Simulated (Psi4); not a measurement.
**CH4BFO2 (SMILES COB(O)F): HF/def2-TZVPPD (density fitting, sweep point 5)**

What is the vertical ionisation energy of CH4BFO2 at HF/def2-TZVPPD (density fitting, sweep point 5)? 

Program for the calculation: Psi4 1.11.

**1. Starting point**

CH4BFO2: 9 atoms, total charge 0, spin state singlet. As SMILES, `COB(O)F`. The coordinates come from a PBE0-D4/def2-TZVP relaxation. This is one conformer, not always the lowest.

Bond lengths: C1–O2 1.414 Å, O2–B3 1.344 Å, B3–O4 1.361 Å, B3–F5 1.336 Å, C1–H6 1.092 Å, C1–H7 1.091 Å, C1–H8 1.092 Å, O4–H9 0.959 Å. Some angles: C1–O2–B3 122.2°, O2–B3–O4 122.7°, O2–B3–F5 117.4°, O4–B3–F5 119.9°, O2–C1–H6 108.8°, O2–C1–H7 111.8°, O2–C1–H8 108.7°, B3–O4–H9 112.6°, H6–C1–H7 109.3°, H6–C1–H8 108.7°.

**2. The energy at HF/def2-TZVPPD (density fitting, sweep point 5)**

The input, job.dat:

```
memory 1.6 GB

molecule geom {
  0 1
  C     -1.22699917     0.92842245    -2.05205360
  O     -0.92029662     1.30315514     0.57561058
  B      0.60546825    -0.16081569     1.98326757
  O      1.96607106    -2.10572182     0.99153930
  F      0.75872504     0.35470159     4.45087194
  H     -3.21536900     0.53894989    -2.44039232
  H     -0.07691185    -0.63816051    -2.74237055
  H     -0.68615956     2.65884466    -3.03603399
  H      2.96252365    -2.96705899     2.23743573
  units au
  symmetry c1
}

set globals {
  basis def2-TZVPPD
  reference rhf
  puream true
  scf_type df
}

result, w = energy('scf', return_wfn=True)
print_variables()
```

Started as:

```bash
psi4 -i job.dat -o job.out -n 1
```

job.out:

```text
[...]
  Running in c1 symmetry.
[...]
  Nuclear repulsion =  174.221103798893495
[...]
  Multiplicity = 1
[...]
  Nalpha       = 20
  Nbeta        = 20
[...]
    Number of basis functions: 262
[...]
   @DF-RHF iter   1:  -314.20773398271876   -1.08422e+00   2.37982e-03 DIIS/ADIIS
[...]
   @DF-RHF iter   7:  -314.35757283601379   -6.67060e-07   9.49270e-07 DIIS
[...]
    Orbital Energies [Eh]
    ---------------------
    Doubly Occupied:
       1A    -26.289878     2A    -20.583598     3A    -20.570127
       4A    -11.281266     5A     -7.692073     6A     -1.606876
       7A     -1.400417     8A     -1.369587     9A     -0.950494
      10A     -0.788142    11A     -0.759766    12A     -0.717433
      13A     -0.685545    14A     -0.646705    15A     -0.634254
      16A     -0.612800    17A     -0.579526    18A     -0.551962
      19A     -0.503989    20A     -0.472646
[...]
  @DF-RHF Final Energy:  -314.35757283601379
   => Energetics <=
    Nuclear Repulsion Energy =            174.2211037988934947
    One-Electron Energy =                -779.7634532231467119
    Two-Electron Energy =                 291.1847765882394015
    Total Energy =                       -314.3575728360137873
[...]
 Multipole Moments:
 ------------------------------------------------------------------------------------
     Multipole            Electronic (a.u.)      Nuclear  (a.u.)        Total (a.u.)
 ------------------------------------------------------------------------------------
 L = 1.  Multiply by 2.5417464519 to convert [e a0] to [Debye]
 Dipole X            :          1.7207225           -1.4642665            0.2564560
 Dipole Y            :         -0.1202125           -0.3362175           -0.4564300
 Dipole Z            :          6.9558167           -7.4593349           -0.5035182
 Magnitude           :                                                    0.7263805
[...]
```

Wall time 6.6 s (1 thread of Intel Xeon Platinum 8259CL at 2.50GHz (Skylake/Cascade Lake), shared host); peak memory 0.51 GiB.

**3. The doublet cation, same level**

The input, input.in:

```
memory 1600 mb

molecule {
  1 2
  C     -1.22699917     0.92842245    -2.05205360
  O     -0.92029662     1.30315514     0.57561058
  B      0.60546825    -0.16081569     1.98326757
  O      1.96607106    -2.10572182     0.99153930
  F      0.75872504     0.35470159     4.45087194
  H     -3.21536900     0.53894989    -2.44039232
  H     -0.07691185    -0.63816051    -2.74237055
  H     -0.68615956     2.65884466    -3.03603399
  H      2.96252365    -2.96705899     2.23743573
  units bohr
  symmetry c1
}

set basis def2-TZVPPD
set reference uhf
set puream true
set scf_type df
set maxiter 100

e, wfn = energy("hf", return_wfn=True)
```

Started as:

```bash
psi4 input.in input.out -n 1
```

input.out:

```text
[...]
  Running in c1 symmetry.
[...]
  Nuclear repulsion =  174.221103798893495
[...]
  Multiplicity = 2
[...]
  Nalpha       = 20
  Nbeta        = 19
[...]
    Number of basis functions: 262
[...]
   @DF-UHF iter   1:  -313.79455349908551   -6.71040e-01   2.16285e-03 ADIIS/DIIS
[...]
   @DF-UHF iter  12:  -313.97022763075256   -1.27131e-07   4.02423e-07 DIIS
[...]
   @S^2 Observed:                7.633452546E-01
[...]
    Orbital Energies [Eh]
    ---------------------
    Alpha Occupied:
       1A    -26.512572     2A    -21.023583     3A    -20.812322
       4A    -11.549013     5A     -7.969929     6A     -1.843888
       7A     -1.811782     8A     -1.607979     9A     -1.269088
      10A     -1.085934    11A     -1.085821    12A     -1.016729
      13A     -0.977666    14A     -0.935777    15A     -0.887008
      16A     -0.882954    17A     -0.822239    18A     -0.819316
      19A     -0.790185    20A     -0.771280
    Alpha Virtual:
      21A     -0.104757    22A     -0.069561    23A     -0.063499
      24A     -0.060419    25A     -0.031091    26A     -0.017696
[...]
  @DF-UHF Final Energy:  -313.97022763075256
   => Energetics <=
    Nuclear Repulsion Energy =            174.2211037988934947
    One-Electron Energy =                -768.8055594104419015
    Two-Electron Energy =                 280.6142279807958175
    Total Energy =                       -313.9702276307525608
  UHF NO Occupations:
  HONO-2 :   18  A 1.9980561
  HONO-1 :   19  A 1.9969834
[...]
 Multipole Moments:
 ------------------------------------------------------------------------------------
     Multipole            Electronic (a.u.)      Nuclear  (a.u.)        Total (a.u.)
 ------------------------------------------------------------------------------------
 L = 1.  Multiply by 2.5417464519 to convert [e a0] to [Debye]
 Dipole X            :          0.9016229           -1.4642665           -0.5626435
 Dipole Y            :          0.5284595           -0.3362175            0.1922420
 Dipole Z            :          5.7278699           -7.4593349           -1.7314650
 Magnitude           :                                                    1.8307091
[...]
```

It took 9.9 s on 1 thread of Intel Xeon Platinum 8259CL at 2.50GHz (Skylake/Cascade Lake), shared host; peak memory 0.51 GiB.

**4. Summary of results**

Level: HF/def2-TZVPPD (density fitting, sweep point 5).

| quantity | value |
| --- | --- |
| singlet CH4BFO2: total energy | -314.35757 Eh |
| singlet CH4BFO2: dipole moment | 1.85 D |
| singlet CH4BFO2: HOMO energy | -12.86 eV |
| singlet CH4BFO2: LUMO energy | 1.21 eV |
| singlet CH4BFO2: HOMO–LUMO gap | 14.07 eV |
| doublet cation: total energy | -313.97023 Eh |
| doublet cation: HOMO energy (highest over α and β) | -20.40 eV |
| doublet cation: LUMO energy (lowest over α and β) | -8.31 eV |
| doublet cation: ⟨S²⟩ | 0.763 |
| vertical ionisation energy (to the doublet cation) | 10.540 eV |

In words: Removing an electron at fixed nuclei costs 10.54 eV (243 kcal/mol). −ε(HOMO) before ionisation, 12.86 eV, is 2.32 eV above this ionisation energy.
